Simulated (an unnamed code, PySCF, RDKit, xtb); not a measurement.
# CH6NOSb: a search for the lowest isomer

Task: start from the formula CH6NOSb, draw up candidate structures, narrow them down in stages, and characterise the one that lies lowest at 298.15 K.

Plan: many cheap relaxations first (GFN2-xTB), then density-functional screening, relaxation at B3LYP-D3(BJ)/def2-SVP, vibrations and a final energy. The numbers are computed, not measured.

6 further runs of the same task are left out: 6 set aside as unsound or not needed.

## Step 1: Drawing up candidates

A program enumerates the bonding patterns with one Lewis structure each (two rings at most, one unusual centre or charged pair), with their diastereomers. O–O, O–halogen and N–halogen bonds and N–N–N chains are not drawn. That gives 51 candidates.

c003 [NH3+][CH-][O][SbH2]; c033 CN[O][SbH2]; c048 [NH2][SbH2+][CH-]O; c071 C[O][SbH2+][NH-]; c167 [CH2-][NH2+][O][SbH2]; c195 ON[CH-][SbH3+]; c198 [CH2-][SbH2+][NH]O; c249 [CH3][Sb@H](=[NH])[OH]; c288 [CH3][SbH][NH]O; c289 O[CH-][NH2+][SbH2]; c296 N[C-](O)[SbH3+]; c308 [CH3][Sb]([NH2])[OH]; c336 [CH2-][NH2+][SbH][OH]; c351 [NH2][SbH][CH2]O; c400 [CH2-][SbH2+][O]N; c420 CO[N-][SbH3+]; c442 C[N@H+]([O-])[SbH2]; c476 CO[NH][SbH2]; c501 [CH2-][N@H+](O)[SbH2]; c502 C[N](O)[SbH2]; c528 C[NH][SbH2+][O-]; c530 [NH3+][CH-][SbH][OH]; c538 OC[NH2+][SbH-]; c624 OC[N-][SbH3+]; c651 [O-][NH2+][CH2][SbH2]; c667 [CH2]=[Sb@H]([NH2])[OH]; c688 N[CH-][SbH2+][OH]; c694 C[N-][SbH2+][OH]; c708 [CH3][SbH][NH2+][O-]; c714 C[O][SbH][NH2]; c734 [CH3][SbH2+][N-]O; c739 OC[NH][SbH2]; c774 N[CH2][SbH][OH]; c784 C[O][Sb-][NH3+]; c804 CO[NH2+][SbH-]; c811 N[CH2][SbH2+][O-]; c812 ON[CH2][SbH2]; c813 [CH3][Sb@H]([NH2])=[O]; c821 [NH-][SbH2+][CH2]O; c824 C[NH][SbH][OH]; and 11 more.

Candidates are built by distance geometry, with a force field where one applies, in up to four conformers (letters a to d). 15 starts with atoms placed at random are added, to find patterns that the rules miss.

## Step 2: First filter: tight binding

All 106 starts are relaxed the same way. One of them, c708b (enumerated, embedded by distance geometry and UFF), in full:

File start.xyz:

```xyz
10
c708b
C     -0.607342    -1.044967    -2.905061
N     -2.912869     0.759791    -1.997481
O     -3.705984     0.019880    -2.786812
Sb    -1.042858     1.067029    -2.896754
H     -1.434355    -1.556825    -3.317949
H     -0.405652    -1.354506    -1.865255
H      0.296660    -1.234010    -3.530840
H     -1.727555     0.950375    -4.554798
H     -3.377075     1.651837    -1.874941
H     -2.739258     0.282149    -1.085404
```

Launch:

```console
$ xtb start.xyz --gfn 2 --opt
```

Standard output, cut to the lines that bear on the results:

```text
* xtb version 6.7.1
[...]
          :  # basis functions                  28          :
[...]
          :  # electrons                        26          :
[...]
          :  Hamiltonian                  GFN2-xTB          :
[...]
          :  net charge                          0          :
          :  unpaired electrons                  0          :
[...]
   *** convergence criteria satisfied after 14 iterations ***
[...]
   *** GEOMETRY OPTIMIZATION CONVERGED AFTER 34 ITERATIONS ***
[...]
   *** convergence criteria satisfied after 3 iterations ***
[...]
         ::                     SUMMARY                     ::
         :::::::::::::::::::::::::::::::::::::::::::::::::::::
         :: total energy             -14.292864096006 Eh    ::
         :: gradient norm              0.000882673122 Eh/a0 ::
         :: HOMO-LUMO gap              2.381300342661 eV    ::
         ::.................................................::
         :: SCC energy               -14.391426555940 Eh    ::
         :: -> isotropic ES            0.064385498070 Eh    ::
         :: -> anisotropic ES          0.000971470922 Eh    ::
         :: -> anisotropic XC         -0.001361813910 Eh    ::
         :: -> dispersion             -0.005649689960 Eh    ::
         :: repulsion energy           0.098562459934 Eh    ::
         :: add. restraining           0.000000000000 Eh    ::
         :: total charge              -0.000000000000 e     ::
         :::::::::::::::::::::::::::::::::::::::::::::::::::::
[...]
        13        2.0000           -0.3462655              -9.4224 (HOMO)
        14                         -0.2587543              -7.0411 (LUMO)
[...]
          | TOTAL ENERGY              -14.292864096006 Eh   |
          | GRADIENT NORM               0.000882673122 Eh/α |
          | HOMO-LUMO GAP               2.381300342661 eV   |
           -------------------------------------------------
[...]
```

## Step 3: What the search left

106 of the 106 relaxations converged; 7 ended on a minimum already found. 99 distinct structures remain, the lowest 22 here:

| label | start | SMILES after | spin | energy (kcal/mol) | note |
| --- | --- | --- | --- | --- | --- |
| c308b | drawn | [CH3][Sb]([NH2])[OH] | singlet | 0.0 |  |
| c989 | random | [CH3][Sb]([NH2])[OH] | singlet | 0.9 |  |
| c824b | drawn | C[NH][SbH][OH] | singlet | 3.5 |  |
| c824a | drawn | C[NH][SbH][OH] | singlet | 3.6 |  |
| c714b | drawn | C[O][SbH][NH2] | singlet | 7.7 |  |
| c714a | drawn | C[O][SbH][NH2] | singlet | 8.0 |  |
| c890a | drawn | NC[O][SbH2] | singlet | 13.0 |  |
| c890b | drawn | NC[O][SbH2] | singlet | 13.4 |  |
| c987a | drawn | [CH3][NH2][Sb][OH] ‡ | singlet | 14.2 |  |
| c987b | drawn | [CH3][NH2][Sb][OH] ‡ | singlet | 15.5 |  |
| c774a | drawn | N[CH2][SbH][OH] | singlet | 17.5 |  |
| c859b | drawn | N[CH2][SbH][OH] | singlet | 18.1 | bonds changed |
| c774b | drawn | N[CH2][SbH][OH] | singlet | 18.1 |  |
| c784a | drawn | [CH3][O][Sb].[NH3] ‡ | singlet | 19.0 | loosely bound |
| c784b | drawn | [CH3][O][Sb][NH3] ‡ | singlet | 21.4 |  |
| c167b | drawn | CN.[O]=[SbH] | singlet | 26.3 | fell apart |
| c739b | drawn | OC[NH][SbH2] | singlet | 27.8 |  |
| c739a | drawn | OC[NH][SbH2] | singlet | 27.9 |  |
| c351a | drawn | [NH2][SbH][CH2]O | singlet | 29.5 |  |
| c351b | drawn | [NH2][SbH][CH2]O | singlet | 31.1 |  |
| c843a | drawn | N[C@H](O)[SbH2] | singlet | 36.0 |  |
| c613 | random | C=N.[OH][SbH2] | singlet | 37.4 | fell apart |

‡ marks the bonded skeleton alone, with all bonds drawn single: no Lewis structure was assigned that passes a check against the bond lengths.

## Step 4: Single points on the low minima

A choice of the minima (the low ones first, few conformers of a pattern, up to a cap) and the lowest that fell apart get a single point at r2SCAN-D4/def2-SVP on the tight-binding geometry, and one at HF/STO-3G for comparison. The lowest singlets are also tried as triplets at the same geometry (label ending in t). Within 40 kcal/mol but not screened, among others: c774b, c351a, c351b, c843a, c538a, c538b. The first, c308b:

File input.yaml:

```yaml
crystal:
  periodic: [false, false, false]
  atoms:
    - {symbol: C, position_ang: [-0.421906, -0.836909, 0.214560]}
    - {symbol: "N", position_ang: [1.438424, 0.943394, -1.279606]}
    - {symbol: O, position_ang: [-0.268457, 2.181680, 0.640771]}
    - {symbol: Sb, position_ang: [-0.575428, 1.019630, -0.897460]}
    - {symbol: H, position_ang: [-1.169975, -0.847590, 0.997672]}
    - {symbol: H, position_ang: [-0.578984, -1.686409, -0.437331]}
    - {symbol: H, position_ang: [0.569686, -0.891261, 0.650445]}
    - {symbol: H, position_ang: [1.651955, 0.183795, -1.914845]}
    - {symbol: H, position_ang: [1.740819, 1.790278, -1.748167]}
    - {symbol: H, position_ang: [0.573933, 1.955625, 1.037792]}
basis:
  gaussian: {orbitals: def2-SVP}
hamiltonian: {xc: {name: r2SCAN}, dispersion: d4}
scf: {lower_state_search: "off"}
output: {orbitals: {seedname: orbitals}}
```

Launch:

```console
$ dft run input.yaml --threads 2 --pin off --max-ram 4350MiB --events-out events.jsonl --progress --plain --runs-dir runs
```

Standard output, cut to the lines that bear on the results:

```text
Warning: RAYON_NUM_THREADS=2 ignored (pool sized by the plan → 2); use --threads N
Functional definition: r2SCAN
  name "r2SCAN"
[...]
1137 factors; their error is unknown
[...]
mean field -11205.83725836 eV, -411.8069236555 hartree, gradient 8.3e-6 eV, S^2 0.000000; 0 other end points of the search recorded, 0 dependent functions left out
reference -11205.83726791 eV, -411.8069240064 hartree; 25, 25 occupied and 73, 73 virtual orbitals, 1137 factors
Total energy: -11205.88587610 eV, -411.8087103244 hartree
Checks for a lower state left out: stability, starts, cluster_reference, orbital_swaps, neighbouring_geometries, increment
```

Wall time 0.97 s (2 threads of Intel Xeon 6975P-C (Granite Rapids), shared host).

Relative energies in kcal/mol, each column from its lowest structure that stays in one piece:

| label | SMILES | spin | GFN2-xTB | HF/STO-3G | r2SCAN-D4/def2-SVP |
| --- | --- | --- | --- | --- | --- |
| c989 | [CH3][Sb]([NH2])[OH] | singlet | 0.9 | 0.0 | 0.0 |
| c308b | [CH3][Sb]([NH2])[OH] | singlet | 0.0 | 1.4 | 2.9 |
| c824b | C[NH][SbH][OH] | singlet | 3.5 | 12.4 | 13.7 |
| c824a | C[NH][SbH][OH] | singlet | 3.6 | 12.6 | 15.0 |
| c714a | C[O][SbH][NH2] | singlet | 8.0 | 9.0 | 17.2 |
| c714b | C[O][SbH][NH2] | singlet | 7.7 | 9.8 | 18.5 |
| c774a | N[CH2][SbH][OH] | singlet | 17.5 | 22.8 | 19.9 |
| c859b | N[CH2][SbH][OH] | singlet | 18.1 | 22.1 | 20.8 |
| c890a | NC[O][SbH2] | singlet | 13.0 | 17.9 | 21.0 |
| c890b | NC[O][SbH2] | singlet | 13.4 | 19.4 | 21.2 |
| c987a | [CH3][NH2][Sb][OH] ‡ | singlet | 14.2 | 45.9 | 24.5 |
| c987b | [CH3][NH2][Sb][OH] ‡ | singlet | 15.5 | 48.8 | 29.4 |
| c784a | [CH3][O][Sb].[NH3] ‡ | singlet | 19.0 | 46.7 | 29.6 |
| c739b | OC[NH][SbH2] | singlet | 27.8 | 22.0 | 33.0 |
| c784b | [CH3][O][Sb][NH3] ‡ | singlet | 21.4 | 47.9 | 33.5 |
| c739a | OC[NH][SbH2] | singlet | 27.9 | 23.2 | 34.1 |
| c167b | CN.[O]=[SbH] | singlet | 26.3 | 94.2 | 53.5 |
| c989t | [CH3][Sb]([NH2])[OH] | triplet | – | – | 103.0 |
| c824bt | C[NH][SbH][OH] | triplet | – | – | 114.1 |

‡ marks the bonded skeleton alone, with all bonds drawn single: no Lewis structure was assigned that passes a check against the bond lengths.

Measured from c989, GFN2-xTB misplaces c987b by 15 kcal/mol against r2SCAN-D4/def2-SVP, so minima dropped on its energies alone could hide the lowest isomer.

## Step 5: Patterns that tight binding lost

Some ordinary bonding patterns rearranged or fell apart under GFN2-xTB. Their starts are relaxed at r2SCAN-D4/def2-SVP instead (label ending in r). The first, c442ar:

File input.yaml:

```yaml
crystal:
  periodic: [false, false, false]
  atoms:
    - {symbol: C, position_ang: [-0.121518, -0.267911, -1.084954]}
    - {symbol: "N", position_ang: [-1.262921, 0.694358, -1.299208]}
    - {symbol: O, position_ang: [-0.771747, 1.888375, -0.887636]}
    - {symbol: Sb, position_ang: [-2.881645, 0.187402, -0.140888]}
    - {symbol: H, position_ang: [0.680633, 0.006356, -1.772275]}
    - {symbol: H, position_ang: [0.176666, -0.300080, -0.089098]}
    - {symbol: H, position_ang: [-0.534733, -1.280222, -1.473050]}
    - {symbol: H, position_ang: [-1.531963, 0.754112, -2.343458]}
    - {symbol: H, position_ang: [-3.290224, -1.128352, -1.224906]}
    - {symbol: H, position_ang: [-3.916734, 1.317714, -0.965977]}
basis:
  gaussian: {orbitals: def2-SVP}
hamiltonian: {xc: {name: r2SCAN}, dispersion: d4}
scf: {lower_state_search: off}
relax: {f_tol: 0.01}
output: {orbitals: {seedname: orbitals}}
```

Launch:

```console
$ dft run input.yaml --threads 2 --pin off --max-ram 4350MiB --events-out events.jsonl --progress --plain --runs-dir runs
```

Standard output, cut to the lines that bear on the results:

```text
Warning: RAYON_NUM_THREADS=2 ignored (pool sized by the plan → 2); use --threads N
[...]
[... 2 set-up lines as earlier in the session ...]
[...]
1137 factors; their error is unknown
[...]
mean field -11202.08423007 eV, -411.6690024096 hartree, gradient 1.3e-6 eV, S^2 0.000000; 0 other end points of the search recorded, 0 dependent functions left out
[...]
reference -11202.08423955 eV, -411.6690027581 hartree; 25, 25 occupied and 73, 73 virtual orbitals, 1137 factors
[...]
Atom 6 at    -0.441185    -1.257572    -1.445454 Å, force    -0.001668     0.005279     0.003342 eV/Å
Atom 7 at    -1.530687     0.665002    -2.275364 Å, force     0.002476     0.002017     0.004183 eV/Å
Atom 8 at    -3.642789    -1.090141    -1.262865 Å, force     0.002663    -0.001767     0.002969 eV/Å
Atom 9 at    -3.824175     1.308487    -0.902714 Å, force     0.001410     0.001365     0.003096 eV/Å
Dipole moment:    -0.008654    -0.663905    -0.234138 e Å
Checks for a lower state left out: stability, starts, cluster_reference, orbital_swaps, neighbouring_geometries, increment
```

Wall time 17 s (2 threads of Intel Xeon 6975P-C (Granite Rapids), shared host).

Energies at r2SCAN-D4/def2-SVP after that relaxation, from the lowest structure of the screen (which was not relaxed at this level):

| label | SMILES | spin | energy (kcal/mol) |
| --- | --- | --- | --- |
| c442ar | C[N@H+]([O-])[SbH2] | singlet | 73.1 |
| c804ar | [CH3][O][NH2][SbH] ‡ | singlet | 79.2 |
| c877ar | [CH3][Sb][NH2][OH] ‡ | singlet | 72.2 |

‡ marks the bonded skeleton alone, with all bonds drawn single: no Lewis structure was assigned that passes a check against the bond lengths.

## Step 6: Refinement at B3LYP-D3(BJ)/def2-SVP

6 candidates are relaxed at B3LYP-D3(BJ)/def2-SVP (chosen among the lowest in one piece). The first, c989:

File input.yaml:

```yaml
crystal:
  periodic: [false, false, false]
  atoms:
    - {symbol: C, position_ang: [0.170592, 0.224911, 1.439718]}
    - {symbol: N, position_ang: [-1.174863, -1.586020, -0.482125]}
    - {symbol: O, position_ang: [0.604566, 0.572824, -1.450458]}
    - {symbol: Sb, position_ang: [-1.044684, 0.427867, -0.326244]}
    - {symbol: H, position_ang: [-0.234380, -1.963684, -0.523201]}
    - {symbol: H, position_ang: [0.485358, 1.109255, -2.231794]}
    - {symbol: H, position_ang: [1.146982, -0.122731, 1.123325]}
    - {symbol: H, position_ang: [0.272533, 1.173807, 1.952655]}
    - {symbol: H, position_ang: [-0.289446, -0.500669, 2.100522]}
    - {symbol: H, position_ang: [-1.635977, -1.874040, -1.336566]}
basis:
  gaussian:
    orbitals: def2-SVP
relax:
  f_tol: 0.003
hamiltonian:
  xc: {name: B3LYP}
  dispersion: d3bj
scf:
  lower_state_search: "off"
```

Launch:

```console
$ dft run input.yaml --threads 2 --pin off --max-ram 4350MiB --events-out events.jsonl --progress --plain --runs-dir runs
```

Standard output, cut to the lines that bear on the results:

```text
Warning: RAYON_NUM_THREADS=2 ignored (pool sized by the plan → 2); use --threads N
[...]
Functional definition: B3LYP
  name "B3LYP"
[...]
1158 factors; integrals over basis functions are off by at most 2.7e-4 eV
[...]
mean field -11208.21511428 eV, -411.8943082487 hartree, gradient 2.7e-6 eV, S^2 0.000000; 0 other end points of the search recorded, 0 dependent functions left out
[...]
Atom 6 at     1.173615    -0.131420     1.133347 Å, force    -0.000743     0.000657     0.000288 eV/Å
Atom 7 at     0.291705     1.200952     1.949497 Å, force     0.000389    -0.000867     0.000176 eV/Å
Atom 8 at    -0.293649    -0.492986     2.125947 Å, force    -0.000105     0.000988    -0.000810 eV/Å
Atom 9 at    -1.658357    -1.917571    -1.378913 Å, force    -0.000098    -0.000156    -0.000338 eV/Å
Dipole moment:    -0.182170     0.038705    -0.184733 e Å
Checks for a lower state left out: stability, starts, cluster_reference, orbital_swaps, neighbouring_geometries, increment
```

It took 22 s on 2 threads of Intel Xeon 6975P-C (Granite Rapids), shared host.

Energy change by step (eV): 0.0000, -0.0536, -0.0758, -0.0798, -0.0807, -0.0805, -0.0813, -0.0815, -0.0816, -0.0816, -0.0816, -0.0816, -0.0816.

After the run. Bond lengths: C1–Sb4 2.167 Å, N2–Sb4 2.057 Å, O3–Sb4 2.025 Å, N2–H5 1.022 Å, O3–H6 0.968 Å, C1–H7 1.100 Å, C1–H8 1.099 Å, C1–H9 1.099 Å, N2–H10 1.020 Å. Some angles: C1–Sb4–N2 91.7°, C1–Sb4–O3 89.6°, N2–Sb4–O3 101.7°, Sb4–C1–H7 106.7°, Sb4–C1–H8 110.7°, Sb4–C1–H9 109.4°, Sb4–N2–H5 113.5°, Sb4–N2–H10 113.6°, Sb4–O3–H6 110.0°, H7–C1–H8 109.3°.

## Step 7: Ranking at B3LYP-D3(BJ)/def2-SVP

| label | spin | r2SCAN-D4/def2-SVP (kcal/mol) | B3LYP-D3(BJ)/def2-SVP, relaxed (kcal/mol) | time |
| --- | --- | --- | --- | --- |
| c989 | singlet | 0.0 | 0.0 | 22 s |
| c308b | singlet | 2.9 | 1.5 | 19 s |
| c824b | singlet | 13.7 | 12.4 | 24 s |
| c824a | singlet | 15.0 | 13.0 | 22 s |
| c714b | singlet | 18.5 | 13.4 | 66 s |
| c714a | singlet | 17.2 | 15.1 | 22 s |

c989: Bond lengths: C1–Sb4 2.167 Å, N2–Sb4 2.057 Å, O3–Sb4 2.025 Å, N2–H5 1.022 Å, O3–H6 0.968 Å, C1–H7 1.100 Å, C1–H8 1.099 Å, C1–H9 1.099 Å, N2–H10 1.020 Å. Some angles: C1–Sb4–N2 91.7°, C1–Sb4–O3 89.6°, N2–Sb4–O3 101.7°, Sb4–C1–H7 106.7°, Sb4–C1–H8 110.7°, Sb4–C1–H9 109.4°, Sb4–N2–H5 113.5°, Sb4–N2–H10 113.6°, Sb4–O3–H6 110.0°, H7–C1–H8 109.3°.

c308b: Bond lengths: C1–Sb4 2.187 Å, N2–Sb4 2.068 Å, O3–Sb4 2.006 Å, C1–H5 1.100 Å, C1–H6 1.101 Å, C1–H7 1.101 Å, N2–H8 1.020 Å, N2–H9 1.020 Å, O3–H10 0.971 Å. Some angles: C1–Sb4–N2 91.2°, C1–Sb4–O3 96.4°, N2–Sb4–O3 94.1°, Sb4–C1–H5 109.4°, Sb4–C1–H6 110.7°, Sb4–C1–H7 108.4°, Sb4–N2–H8 114.2°, Sb4–N2–H9 114.8°, Sb4–O3–H10 106.8°, H5–C1–H6 109.2°.

c824b: Bond lengths: C1–N2 1.455 Å, N2–Sb4 2.047 Å, O3–Sb4 2.026 Å, C1–H5 1.104 Å, C1–H6 1.102 Å, C1–H7 1.107 Å, N2–H8 1.019 Å, Sb4–H9 1.723 Å, O3–H10 0.968 Å. Some angles: C1–N2–Sb4 121.4°, N2–Sb4–O3 101.5°, C1–N2–H8 112.2°, Sb4–N2–H8 112.0°, N2–C1–H5 110.4°, N2–C1–H6 109.5°, N2–C1–H7 114.4°, N2–Sb4–H9 91.1°, O3–Sb4–H9 89.5°, Sb4–O3–H10 108.9°.

c824a: Bond lengths: C1–N2 1.452 Å, N2–Sb4 2.045 Å, O3–Sb4 2.026 Å, C1–H5 1.105 Å, C1–H6 1.109 Å, C1–H7 1.104 Å, N2–H8 1.018 Å, Sb4–H9 1.723 Å, O3–H10 0.968 Å. Some angles: C1–N2–Sb4 121.3°, N2–Sb4–O3 102.9°, C1–N2–H8 112.8°, Sb4–N2–H8 114.6°, N2–C1–H5 111.0°, N2–C1–H6 114.7°, N2–C1–H7 109.9°, N2–Sb4–H9 90.6°, O3–Sb4–H9 90.2°, Sb4–O3–H10 108.8°.

## Step 8: Harmonic analysis of the finalists

The lowest few in one piece go on as finalists (c824a, c714b, c714a drop out). Harmonic vibrations at B3LYP-D3(BJ)/def2-SVP test each finalist and give the zero-point energy and the thermal terms. The first, c989:

File input.yaml:

```yaml
crystal:
  periodic: [false, false, false]
  atoms:
    - {symbol: C, position_ang: [0.183095, 0.228954, 1.448107]}
    - {symbol: "N", position_ang: [-1.200971, -1.618684, -0.517214]}
    - {symbol: O, position_ang: [0.676523, 0.766415, -1.415155]}
    - {symbol: Sb, position_ang: [-1.010759, 0.422484, -0.350305]}
    - {symbol: H, position_ang: [-0.312352, -2.117520, -0.442296]}
    - {symbol: H, position_ang: [0.451830, 1.120895, -2.287184]}
    - {symbol: H, position_ang: [1.173615, -0.131420, 1.133347]}
    - {symbol: H, position_ang: [0.291705, 1.200952, 1.949497]}
    - {symbol: H, position_ang: [-0.293649, -0.492986, 2.125947]}
    - {symbol: H, position_ang: [-1.658357, -1.917571, -1.378913]}
basis:
  gaussian: {orbitals: def2-SVP}
total_charge: 0
hamiltonian: {xc: {name: B3LYP}, dispersion: d3bj}
scf: {lower_state_search: "off"}
phonons: {}
```

Launch:

```console
$ dft run input.yaml --threads 2 --pin off --max-ram 4350MiB --events-out events.jsonl --progress --plain --runs-dir runs
```

Standard output, cut to the lines that bear on the results:

```text
Warning: RAYON_NUM_THREADS=2 ignored (pool sized by the plan → 2); use --threads N
[... 2 set-up lines as earlier in the session ...]
[...]
1158 factors; integrals over basis functions are off by at most 3.0e-4 eV
[...]
mean field -11208.30401647 eV, -411.8975753438 hartree, gradient 3.0e-6 eV, S^2 0.000000; 0 other end points of the search recorded, 0 dependent functions left out
[...]
Atom 9 at    -1.658357    -1.917571    -1.378913 Å, force    -0.000059    -0.000130    -0.000343 eV/Å
Dipole moment:    -0.182169     0.038707    -0.184728 e Å
Vibrations: 88.71 174.12 174.69 205.45 270.18 297.97 511.19 520.06 577.52 630.35 747.28 765.99 860.64 886.21 1210.24 1428.18 1436.02 1538.71 3044.47 3158.05 3164.89 3490.21 3591.17 3814.17 cm⁻¹, zero-point energy 2.020104 eV
Checks for a lower state left out: stability, starts, cluster_reference, orbital_swaps, neighbouring_geometries, increment
```

It took 81 s on 2 threads of Intel Xeon 6975P-C (Granite Rapids), shared host.

## Step 9: Thermal terms of the finalists

At 298.15 K and 1 atm, ideal gas, rigid rotor and harmonic oscillator:

| label | SMILES | spin | point group | lowest mode (cm⁻¹) | zero-point (kcal/mol) | G − E (kcal/mol) |
| --- | --- | --- | --- | --- | --- | --- |
| c989 | [CH3][Sb]([NH2])[OH] | singlet | C1 | 89 | 46.6 | 26.3 |
| c308b | [CH3][Sb]([NH2])[OH] | singlet | C1 | 103 | 46.3 | 25.9 |
| c824b | C[NH][SbH][OH] | singlet | C1 | 89 | 46.4 | 26.2 |

Chiral structures get −RT ln 2 for their mirror image.

## Step 10: Last filter: a higher level

Each finalist gets a single point at CCSD(T)/def2-SVP + MP2/def2-TZVPP - MP2/def2-SVP.

c989, CCSD(T)/def2-SVP:

Edit input.yaml of step 8 so:

```diff
@@ -4,3 +4,3 @@
     - {symbol: C, position_ang: [0.183095, 0.228954, 1.448107]}
-    - {symbol: "N", position_ang: [-1.200971, -1.618684, -0.517214]}
+    - {symbol: N, position_ang: [-1.200971, -1.618684, -0.517214]}
     - {symbol: O, position_ang: [0.676523, 0.766415, -1.415155]}
@@ -14,6 +14,6 @@
 basis:
-  gaussian: {orbitals: def2-SVP}
-total_charge: 0
-hamiltonian: {xc: {name: B3LYP}, dispersion: d3bj}
-scf: {lower_state_search: "off"}
-phonons: {}
+  gaussian:
+    orbitals: def2-SVP
+correlation:
+  method: ccsd_t
+  frozen_orbitals: {H: 0, "N": 1, C: 1, O: 1, Sb: 4}
```

Launch:

```console
$ dft run input.yaml --threads 2 --pin off --max-ram 4350MiB --events-out events.jsonl --progress --plain --runs-dir runs
```

Standard output, cut to the lines that bear on the results:

```text
Warning: RAYON_NUM_THREADS=2 ignored (pool sized by the plan → 2); use --threads N
Functional definition: HF
  name "HF"
[...]
1066 factors; integrals over basis functions are off by at most 1.1e-3 eV
[...]
mean field -11150.98796113 eV, -409.7912491603 hartree, gradient 9.1e-6 eV, S^2 0.000000; 0 other end points of the search recorded, 0 dependent functions left out
7 core orbitals not correlated: weight in the atoms' cores, before any rotation towards them, 1.000 or more for the frozen orbitals, at most 0.000 for the correlated occupied ones
reference -11150.98796113 eV, -409.7912491603 hartree; 18, 18 occupied and 73, 73 virtual orbitals, 1066 factors
second order -17.24848315 eV of doubles, -0.00000000 eV of singles
cycle   1  -17.68762660 eV  change   -4.4e-1 eV  update   1.1e-1
[...]
cycle  10  -18.28457596 eV  change    8.8e-6 eV  update   2.0e-5
perturbative correction -0.52057444 eV, -0.0191307578 hartree
Total energy: -11169.79311153 eV, -410.4823256909 hartree
```

Wall time 6 s (2 threads of Intel Xeon 6975P-C (Granite Rapids), shared host).

(Continued in part 2 of 2.)
